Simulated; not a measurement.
**A bilayer of two SiSeS sheets of the 1H type, the upper one turned by 180 degrees about the normal: a line through an energy map**

One line of a two-coordinate grid on a bilayer of two SiSeS sheets of the 1H type, the upper one turned by 180 degrees about the normal (6 atoms in the cell): distance between the facing planes of atoms is varied, at slide of the upper layer along the long diagonal of the hexagonal surface cell, from Se6 above S2 = 1.27 Å.

Program: an electronic-structure code. Level of theory: DFT PBE+D3(BJ), scalar-relativistic, plane waves, PAW. These are calculated values, not measurements.

17 further runs of the same task are left out: 17 set aside as unsound or not needed.

**1. The starting structure**

The structure is monoclinic, space group Cm (No. 8). The conventional cell has a = 5.717 Å, b = 3.301 Å, c = 23.622 Å, α = 90.00°, β = 90.00°, γ = 90.00°. Around Si (site symmetry m) lie 3 S at 2.38 Å and 3 Se at 2.51 Å. S (site symmetry m) is surrounded by 3 Si at 2.38 Å. Se (site symmetry m) is surrounded by 3 Si at 2.51 Å.

Structure file:

```cif
data_structure
_symmetry_space_group_name_H-M 'Cm'
_symmetry_Int_Tables_number 8
_cell_length_a 5.7175
_cell_length_b 3.3010
_cell_length_c 23.6224
_cell_angle_alpha 90.000
_cell_angle_beta 90.000
_cell_angle_gamma 90.000
_cell_volume 445.84
loop_
_atom_site_label
_atom_site_type_symbol
_atom_site_symmetry_multiplicity
_atom_site_Wyckoff_symbol
_atom_site_fract_x
_atom_site_fract_y
_atom_site_fract_z
_atom_site_occupancy
Si1 Si 2 a 0.00000 0.00000 0.25981 1
S1 S 2 a 0.83333 0.50000 0.32009 1
Se1 Se 2 a 0.83333 0.50000 0.19050 1
Si2 Si 2 a 0.38889 0.50000 0.51090 1
S2 S 2 a 0.05556 0.50000 0.57117 1
Se2 Se 2 a 0.05556 0.50000 0.44158 1
```

This is the geometry of the first run shown, built on a cell relaxed beforehand with the same method.

**2. The scan**

Atoms count from 1 in the order of the input.

The upper layer of a bilayer is slid along a line and lifted, both layers rigid.

First coordinate, slide of the upper layer along the long diagonal of the hexagonal surface cell, from Se6 above S2: 9 values from 0.00 to 5.08 Å, periodic. Second coordinate, distance between the facing planes of atoms: 6 values from 2.87 to 4.67 Å.

Nothing else is relaxed. Energies count from the two layers apart. Points are written as (first, second).

**3. Point (1.27 Å, 2.87 Å)**

The cell repeats along c, and a dipole correction in the vacuum removes the field between the copies.

input.yaml

```yaml
crystal:
  lattice:
    - [3.3009977352, 0.0, 0.0]
    - [-1.6504988676, 2.8587478966, 0.0]
    - [0.0, 0.0, 23.6224289082]
  atoms:
    - { symbol: Si, position: [0.0, 0.0, 0.2598145224] }
    - { symbol: S, position: [0.3333333333, 0.6666666667, 0.3200862402] }
    - { symbol: Se, position: [0.3333333333, 0.6666666667, 0.1904969221] }
    - { symbol: Si, position: [0.8888888889, 1.1111111111, 0.5108985441] }
    - { symbol: S, position: [0.5555555556, 0.4444444444, 0.571170262] }
    - { symbol: Se, position: [0.5555555556, 0.4444444444, 0.4415809439] }
basis:
  ecutwfc: 420
kpoints:
  mp_grid: { grid: [12, 12, 1] }
hamiltonian:
  xc: pbe
  dispersion: d3bj
scf:
  occupations: { method: gaussian, width: 0.1 }
output:
  forces: true
  eigenvalues: true
efield:
  axis: 3
  dipole_correction: true
  ramp_width: 0.04
```

The run is started by

```
> dft run input.yaml --threads 1 --pin off --max-ram 3072MiB --backend cpu --events-out ev --progress --plain --runs-dir out
```

The log of the run, shortened:

```text
Warning: RAYON_NUM_THREADS=1 ignored (pool sized by the plan → 1); use --threads N
[...]
Pseudopotentials: kind: paw
Pseudopotential: Si, paw, valence charge 4, recommended cutoff 420 eV (normal), Si.paw
Pseudopotential: S, paw, valence charge 6, recommended cutoff 420 eV (normal), S.paw
Pseudopotential: Se, paw, valence charge 16, recommended cutoff 420 eV (normal), Se.paw
Functional definition: PBE
[...]
Crystal: 6 atoms, lattice volume = 222.918 Å³
Basis set: ecut = 420 eV, 4423 PW (Γ), exchange–correlation on 48×48×320 points (8 copies of the dense FFT grid, shifted against one another)
Bands: 32, of which v1, the nominal top of the filled ones, is band 26 counted from 1 (25 counted from 0)
Symmetry: 2 space group operations
Space group: Cm (ITA 8), of the structure as read, at distance tolerance 6.1e-5 Å
k-points: 43 of 144 (time reversal used)
[...]
SCF iter   1: F=—  HF=-14015.628348 eV  |F-HF|=—  |Δ(HF+E_count)|=         —  Δρ=3.89e-3  dr2=3.60e-1  ethr=1.77e-3  p=-0.041 e·Å  D=-3.35e-2 V/Å  ΔV_dip=0.79 eV  dr2_dipole=2.21e-1  V_vac-E_F(+/−)=5.60/4.81 eV  ⟨swp⟩=9.1  Hψ=7260  notcnv=0
[...]
SCF iter   7: F=-14015.610510 eV  HF=-14015.610510 eV  |F-HF|=4.36e-8  |Δ(HF+E_count)|=   1.84e-7  Δρ=2.71e-6  dr2=7.69e-8  ethr=1.92e-10  p=-0.014 e·Å  D=-1.13e-2 V/Å  ΔV_dip=0.27 eV  dr2_dipole=3.06e-9  V_vac-E_F(+/−)=5.24/4.97 eV  ⟨swp⟩=11.7  Hψ=6923  notcnv=0
[...]
SCF converged after 7 iterations
Free energy (F): -14015.610510 eV
[...]
E sigma→0 (E₀):  -14015.605296 eV
Entropy (-TS):   -0.010427 eV (-1.738 meV/atom)
Fermi energy:    2.002441 eV
Dipole field:    D = -0.011366 V/Å  (p = -0.014002 e·Å, saw-weighted, corrected)
Work function:   Φ+ = 5.2420 eV   Φ− = 4.9736 eV
Levels:          The Fermi level and band energies are counted from a zero that moves with the ramp; work functions are not
[...]
--- Forces (eV/Å), atoms counted from 1 ---
  atom   1  Si     0.02042647    -0.01179323    -0.19835757
  atom   2  S     -0.28675321     0.16555704    -0.09282827
  atom   3  Se     0.08300407    -0.04792242     0.16810559
  atom   4  Si    -0.04400543     0.02540655    -0.13209464
  atom   5  S     -0.09803704     0.05660171    -0.02501533
  atom   6  Se     0.32538924    -0.18786357     0.28018353
[...]
--- Band table (eV; the first three rows and the last of 43) ---
[...]
```

Run time: 5.9 s. Hardware: 1 thread of AMD EPYC 9R45 (Zen 5), shared host; peak memory 0.59 GiB.

Read from this run: work function 5.24 eV (top face), 4.97 eV (bottom face); dipole along +c -0.014 e·Å per cell.

Energy on the map's scale: −0.347 J/m².

**4. The run at (1.27 Å, 3.14 Å)**

input.yaml, as its differences from that of step 3:

```diff
@@ -9,5 +9,5 @@
     - { symbol: Se, position: [0.3333333333, 0.6666666667, 0.1904969221] }
-    - { symbol: Si, position: [0.8888888889, 1.1111111111, 0.5108985441] }
-    - { symbol: S, position: [0.5555555556, 0.4444444444, 0.571170262] }
-    - { symbol: Se, position: [0.5555555556, 0.4444444444, 0.4415809439] }
+    - { symbol: Si, position: [0.8888888889, 1.1111111111, 0.5223283595] }
+    - { symbol: S, position: [0.5555555556, 0.4444444444, 0.5826000773] }
+    - { symbol: Se, position: [0.5555555556, 0.4444444444, 0.4530107592] }
 basis:
```

The run is started by

```
> dft run input.yaml --threads 1 --pin off --max-ram 3072MiB --backend cpu --events-out ev --progress --plain --runs-dir out
```

The log of the run, shortened:

```text
Warning: RAYON_NUM_THREADS=1 ignored (pool sized by the plan → 1); use --threads N
[...]
[... 5 set-up lines as earlier in the session ...]
[...]
Crystal: 6 atoms, lattice volume = 222.918 Å³
Basis set: ecut = 420 eV, 4423 PW (Γ), exchange–correlation on 48×48×320 points (8 copies of the dense FFT grid, shifted against one another)
Bands: 32, of which v1, the nominal top of the filled ones, is band 26 counted from 1 (25 counted from 0)
[... 2 set-up lines as earlier in the session ...]
k-points: 43 of 144 (time reversal used)
[...]
SCF converged after 7 iterations
Free energy (F): -14015.625725 eV
[...]
E sigma→0 (E₀):  -14015.619191 eV
Entropy (-TS):   -0.013068 eV (-2.178 meV/atom)
Fermi energy:    1.952894 eV
Dipole field:    D = -0.011638 V/Å  (p = -0.014337 e·Å, saw-weighted, corrected)
Work function:   Φ+ = 5.2956 eV   Φ− = 5.0207 eV
Levels:          The Fermi level and band energies are counted from a zero that moves with the ramp; work functions are not
[...]
--- Forces (eV/Å), atoms counted from 1 ---
  atom   1  Si     0.01275542    -0.00736435    -0.10842123
  atom   2  S     -0.14301979     0.08257252    -0.00445656
  atom   3  Se     0.03685285    -0.02127700     0.11400752
  atom   4  Si    -0.02418679     0.01396425    -0.12181483
  atom   5  S     -0.04313899     0.02490631    -0.00855759
  atom   6  Se     0.16073042    -0.09279775     0.12919778
[...]
--- Band table (eV; the first three rows and the last of 43) ---
[...]
```

Wall time 6.1 s (1 thread of AMD EPYC 9R45 (Zen 5), shared host); peak memory 0.59 GiB.

Read from this run: work function 5.30 eV (top face), 5.02 eV (bottom face); dipole along +c -0.014 e·Å per cell.

On the map this point reads −0.373 J/m².

**5. The run at (1.27 Å, 3.39 Å)**

input.yaml, as its differences from that of step 4:

```diff
@@ -9,5 +9,5 @@
     - { symbol: Se, position: [0.3333333333, 0.6666666667, 0.1904969221] }
-    - { symbol: Si, position: [0.8888888889, 1.1111111111, 0.5223283595] }
-    - { symbol: S, position: [0.5555555556, 0.4444444444, 0.5826000773] }
-    - { symbol: Se, position: [0.5555555556, 0.4444444444, 0.4530107592] }
+    - { symbol: Si, position: [0.8888888889, 1.1111111111, 0.5329115218] }
+    - { symbol: S, position: [0.5555555556, 0.4444444444, 0.5931832397] }
+    - { symbol: Se, position: [0.5555555556, 0.4444444444, 0.4635939216] }
 basis:
```

The run is started by

```
> dft run input.yaml --threads 1 --pin off --max-ram 3072MiB --backend cpu --events-out ev --progress --plain --runs-dir out
```

The log of the run, shortened:

```text
Warning: RAYON_NUM_THREADS=1 ignored (pool sized by the plan → 1); use --threads N
[...]
[... 5 set-up lines as earlier in the session ...]
[...]
Crystal: 6 atoms, lattice volume = 222.918 Å³
Basis set: ecut = 420 eV, 4423 PW (Γ), exchange–correlation on 48×48×320 points (8 copies of the dense FFT grid, shifted against one another)
Bands: 32, of which v1, the nominal top of the filled ones, is band 26 counted from 1 (25 counted from 0)
[... 2 set-up lines as earlier in the session ...]
k-points: 43 of 144 (time reversal used)
[...]
SCF converged after 8 iterations
Free energy (F): -14015.616153 eV
[...]
E sigma→0 (E₀):  -14015.608827 eV
Entropy (-TS):   -0.014652 eV (-2.442 meV/atom)
Fermi energy:    1.938255 eV
Dipole field:    D = -0.011776 V/Å  (p = -0.014507 e·Å, saw-weighted, corrected)
Work function:   Φ+ = 5.3114 eV   Φ− = 5.0332 eV
Levels:          The Fermi level and band energies are counted from a zero that moves with the ramp; work functions are not
[...]
--- Forces (eV/Å), atoms counted from 1 ---
  atom   1  Si     0.00692253    -0.00399673    -0.07096071
  atom   2  S     -0.06771090     0.03909291     0.04571773
  atom   3  Se     0.01503930    -0.00868295     0.09317633
  atom   4  Si    -0.01261546     0.00728354    -0.10512696
  atom   5  S     -0.01708219     0.00986240    -0.00845571
  atom   6  Se     0.07544900    -0.04356050     0.04564160
[...]
--- Band table (eV; the first three rows and the last of 43) ---
[...]
```

Run time: 6.1 s. Hardware: 1 thread of AMD EPYC 9R45 (Zen 5), shared host; peak memory 0.59 GiB.

This gives work function 5.31 eV (top face), 5.03 eV (bottom face); dipole along +c -0.015 e·Å per cell.

That is −0.357 J/m² from the zero.

**6. Grid point (1.27 Å, 3.67 Å)**

input.yaml, as its differences from that of step 5:

```diff
@@ -9,5 +9,5 @@
     - { symbol: Se, position: [0.3333333333, 0.6666666667, 0.1904969221] }
-    - { symbol: Si, position: [0.8888888889, 1.1111111111, 0.5329115218] }
-    - { symbol: S, position: [0.5555555556, 0.4444444444, 0.5931832397] }
-    - { symbol: Se, position: [0.5555555556, 0.4444444444, 0.4635939216] }
+    - { symbol: Si, position: [0.8888888889, 1.1111111111, 0.5447646636] }
+    - { symbol: S, position: [0.5555555556, 0.4444444444, 0.6050363815] }
+    - { symbol: Se, position: [0.5555555556, 0.4444444444, 0.4754470634] }
 basis:
```

The run is started by

```
> dft run input.yaml --threads 1 --pin off --max-ram 3072MiB --backend cpu --events-out ev --progress --plain --runs-dir out
```

The log of the run, shortened:

```text
[...]
SCF converged after 9 iterations
Free energy (F): -14015.592100 eV
[...]
E sigma→0 (E₀):  -14015.583993 eV
Entropy (-TS):   -0.016214 eV (-2.702 meV/atom)
Fermi energy:    1.933556 eV
Dipole field:    D = -0.011810 V/Å  (p = -0.014550 e·Å, saw-weighted, corrected)
Work function:   Φ+ = 5.3157 eV   Φ− = 5.0367 eV
Levels:          The Fermi level and band energies are counted from a zero that moves with the ramp; work functions are not
[...]
--- Forces (eV/Å), atoms counted from 1 ---
  atom   1  Si     0.00320623    -0.00185112    -0.05566044
  atom   2  S     -0.02763228     0.01595350     0.06644869
  atom   3  Se     0.00502854    -0.00290323     0.08664610
  atom   4  Si    -0.00580242     0.00335003    -0.09311217
  atom   5  S     -0.00531899     0.00307092    -0.01326605
  atom   6  Se     0.03051636    -0.01761863     0.00892100
[...]
--- Band table (eV; the first three rows and the last of 43) ---
[...]
```

Wall time 6.2 s (1 thread of AMD EPYC 9R45 (Zen 5), shared host); peak memory 0.6 GiB.

Read from this run: work function 5.32 eV (top face), 5.04 eV (bottom face); dipole along +c -0.015 e·Å per cell.

That is −0.316 J/m² from the zero.

**7. Point (1.27 Å, 4.07 Å)**

input.yaml, as its differences from that of step 6:

```diff
@@ -9,5 +9,5 @@
     - { symbol: Se, position: [0.3333333333, 0.6666666667, 0.1904969221] }
-    - { symbol: Si, position: [0.8888888889, 1.1111111111, 0.5447646636] }
-    - { symbol: S, position: [0.5555555556, 0.4444444444, 0.6050363815] }
-    - { symbol: Se, position: [0.5555555556, 0.4444444444, 0.4754470634] }
+    - { symbol: Si, position: [0.8888888889, 1.1111111111, 0.5616977234] }
+    - { symbol: S, position: [0.5555555556, 0.4444444444, 0.6219694412] }
+    - { symbol: Se, position: [0.5555555556, 0.4444444444, 0.4923801231] }
 basis:
```

The run is started by

```
> dft run input.yaml --threads 1 --pin off --max-ram 3072MiB --backend cpu --events-out ev --progress --plain --runs-dir out
```

The log of the run, shortened:

```text
[...]
SCF converged after 9 iterations
Free energy (F): -14015.552539 eV
[...]
E sigma→0 (E₀):  -14015.543702 eV
Entropy (-TS):   -0.017674 eV (-2.946 meV/atom)
Fermi energy:    1.932567 eV
Dipole field:    D = -0.012007 V/Å  (p = -0.014791 e·Å, saw-weighted, corrected)
Work function:   Φ+ = 5.3188 eV   Φ− = 5.0352 eV
Levels:          The Fermi level and band energies are counted from a zero that moves with the ramp; work functions are not
[...]
--- Forces (eV/Å), atoms counted from 1 ---
  atom   1  Si     0.00101632    -0.00058677    -0.05124678
  atom   2  S     -0.00717571     0.00414290     0.06189747
  atom   3  Se     0.00094356    -0.00054476     0.08435825
  atom   4  Si    -0.00186313     0.00107568    -0.08232728
  atom   5  S     -0.00088856     0.00051301    -0.01823921
  atom   6  Se     0.00796644    -0.00459943     0.00554453
[...]
--- Band table (eV; the first three rows and the last of 43) ---
[...]
```

Run time: 6.2 s. Hardware: 1 thread of AMD EPYC 9R45 (Zen 5), shared host; peak memory 0.59 GiB.

From the log: work function 5.32 eV (top face), 5.04 eV (bottom face); dipole along +c -0.015 e·Å per cell.

That is −0.249 J/m² from the zero.

**8. Grid point (1.27 Å, 4.67 Å)**

input.yaml, as its differences from that of step 7:

```diff
@@ -9,5 +9,5 @@
     - { symbol: Se, position: [0.3333333333, 0.6666666667, 0.1904969221] }
-    - { symbol: Si, position: [0.8888888889, 1.1111111111, 0.5616977234] }
-    - { symbol: S, position: [0.5555555556, 0.4444444444, 0.6219694412] }
-    - { symbol: Se, position: [0.5555555556, 0.4444444444, 0.4923801231] }
+    - { symbol: Si, position: [0.8888888889, 1.1111111111, 0.587097313] }
+    - { symbol: S, position: [0.5555555556, 0.4444444444, 0.6473690308] }
+    - { symbol: Se, position: [0.5555555556, 0.4444444444, 0.5177797127] }
 basis:
```

The run is started by

```
> dft run input.yaml --threads 1 --pin off --max-ram 3072MiB --backend cpu --events-out ev --progress --plain --runs-dir out
```

The log of the run, shortened:

```text
Warning: RAYON_NUM_THREADS=1 ignored (pool sized by the plan → 1); use --threads N
[...]
[... 5 set-up lines as earlier in the session ...]
[...]
Crystal: 6 atoms, lattice volume = 222.918 Å³
Basis set: ecut = 420 eV, 4423 PW (Γ), exchange–correlation on 48×48×320 points (8 copies of the dense FFT grid, shifted against one another)
Bands: 32, of which v1, the nominal top of the filled ones, is band 26 counted from 1 (25 counted from 0)
[... 2 set-up lines as earlier in the session ...]
k-points: 43 of 144 (time reversal used)
[...]
SCF converged after 10 iterations
Free energy (F): -14015.504013 eV
[...]
E sigma→0 (E₀):  -14015.494817 eV
Entropy (-TS):   -0.018392 eV (-3.065 meV/atom)
Fermi energy:    1.932973 eV
Dipole field:    D = -0.012087 V/Å  (p = -0.014891 e·Å, saw-weighted, corrected)
Work function:   Φ+ = 5.3196 eV   Φ− = 5.0341 eV
Levels:          The Fermi level and band energies are counted from a zero that moves with the ramp; work functions are not
[...]
--- Forces (eV/Å), atoms counted from 1 ---
  atom   1  Si     0.00016879    -0.00009745    -0.05327958
  atom   2  S     -0.00069139     0.00039917     0.03698899
  atom   3  Se     0.00003791    -0.00002189     0.08217499
  atom   4  Si    -0.00032859     0.00018971    -0.07244596
  atom   5  S     -0.00003880     0.00002240    -0.02058666
  atom   6  Se     0.00085177    -0.00049177     0.02715810
[...]
--- Band table (eV; the first three rows and the last of 43) ---
[...]
```

Wall time 7.4 s (1 thread of AMD EPYC 9R45 (Zen 5), shared host); peak memory 0.6 GiB.

From the log: work function 5.32 eV (top face), 5.03 eV (bottom face); dipole along +c -0.015 e·Å per cell.

That is −0.167 J/m² from the zero.

**9. Changed: xc_grid 2, mp_grid.grid [6, 6, 1], chi_scale 0.1**

input.yaml, as its differences from that of step 8:

```diff
@@ -14,4 +14,5 @@
   ecutwfc: 420
+  xc_grid: 2
 kpoints:
-  mp_grid: { grid: [12, 12, 1] }
+  mp_grid: { grid: [6, 6, 1] }
 hamiltonian:
@@ -21,2 +22,3 @@
   occupations: { method: gaussian, width: 0.1 }
+  initial_density: { chi_scale: 0.1 }
 output:
```

The run is started by

```
> dft run input.yaml --threads 1 --pin off --max-ram 3072MiB --backend cpu --events-out ev --progress --plain --runs-dir out
```

The log of the run, shortened:

```text
Warning: RAYON_NUM_THREADS=1 ignored (pool sized by the plan → 1); use --threads N
[...]
[... 5 set-up lines as earlier in the session ...]
[...]
Crystal: 6 atoms, lattice volume = 222.918 Å³
Basis set: ecut = 420 eV, 4423 PW (Γ), exchange–correlation on 48×48×320 points (8 copies of the dense FFT grid, shifted against one another)
Bands: 32, of which v1, the nominal top of the filled ones, is band 26 counted from 1 (25 counted from 0)
[... 2 set-up lines as earlier in the session ...]
k-points: 13 of 36 (time reversal used)
[...]
SCF converged after 11 iterations
Free energy (F): -14015.513282 eV
[...]
E sigma→0 (E₀):  -14015.507407 eV
Entropy (-TS):   -0.011749 eV (-1.958 meV/atom)
Fermi energy:    1.931204 eV
Dipole field:    D = -0.013514 V/Å  (p = -0.016648 e·Å, saw-weighted, corrected)
Work function:   Φ+ = 5.3428 eV   Φ− = 5.0235 eV
Levels:          The Fermi level and band energies are counted from a zero that moves with the ramp; work functions are not
[...]
--- Forces (eV/Å), atoms counted from 1 ---
  atom   1  Si     0.00025035    -0.00014454    -0.03115664
  atom   2  S     -0.00164513     0.00094982     0.04659952
  atom   3  Se     0.00060866    -0.00035141     0.04948230
  atom   4  Si    -0.00042780     0.00024699    -0.01411780
  atom   5  S     -0.00079604     0.00045959    -0.00201437
  atom   6  Se     0.00201002    -0.00116049    -0.04876447
[...]
--- Band table (eV; the first three rows and the last of 13) ---
[...]
```

Wall time 2.5 s (1 thread of AMD EPYC 9R45 (Zen 5), shared host); peak memory 0.44 GiB.

```
    run     ending  energy change  gap (eV)  force (eV/Å)  cycles   time
 step 8  converged              0      0.00          0.08      10  7.4 s
variant  converged  -1.5 meV/atom      0.00          0.05      11  2.5 s
```

Changing the k-point mesh and start moves the energy by -1.5 meV/atom, and the largest force goes from 0.08 to 0.05 eV/Å. The energy is not variational in the mesh, so the sign tells nothing. Of the settings changed, the mesh is the one that moves energies this far. Cost: 11 SCF cycles against 10, 2.5 s against 7.4 s.

**10. Results**

```
distance between the facing planes of atoms (Å)  step  energy (J/m²)  slope (J/m² per Å)  work function of the top face (eV)  binding energy against the separate layers (meV/Å²)
                                           2.87     3         −0.347               −0.21                               5.242                                                −21.7
                                           3.14     4         −0.373                0.00                               5.296                                                −23.3
                                           3.39     5         −0.357                0.12                               5.311                                                −22.3
                                           3.67     6         −0.316                0.17                               5.316                                                −19.7
                                           4.07     7         −0.249                0.16                               5.319                                                −15.5
                                           4.67     8         −0.167                0.11                               5.320                                                −10.4
```

Energies count from the two layers apart. Slopes come from the forces (and the stress, where the cell changes), not from differences of energies.

```
                                                                               run                                                       outcome
step 9, run with xc_grid 2, mp_grid.grid [6, 6, 1], chi_scale 0.1 (against step 8)  -1.5 meV/atom; the largest force goes from 0.08 to 0.05 eV/Å
```

In words: Along the line the energy is lowest at 3.14 Å, −0.373 J/m² from the zero. A fit to energies and slopes at the lowest point and its two neighbours puts the minimum at 3.137 Å, with a curvature of about 0.61 J/m² per Å². The highest point computed, at 4.67 Å, lies 0.207 J/m² above the lowest. This is one cut through a surface in two coordinates; the map's lowest point lies off it. The final runs have no spin polarisation, so no magnetic state was tried and one may lie lower.
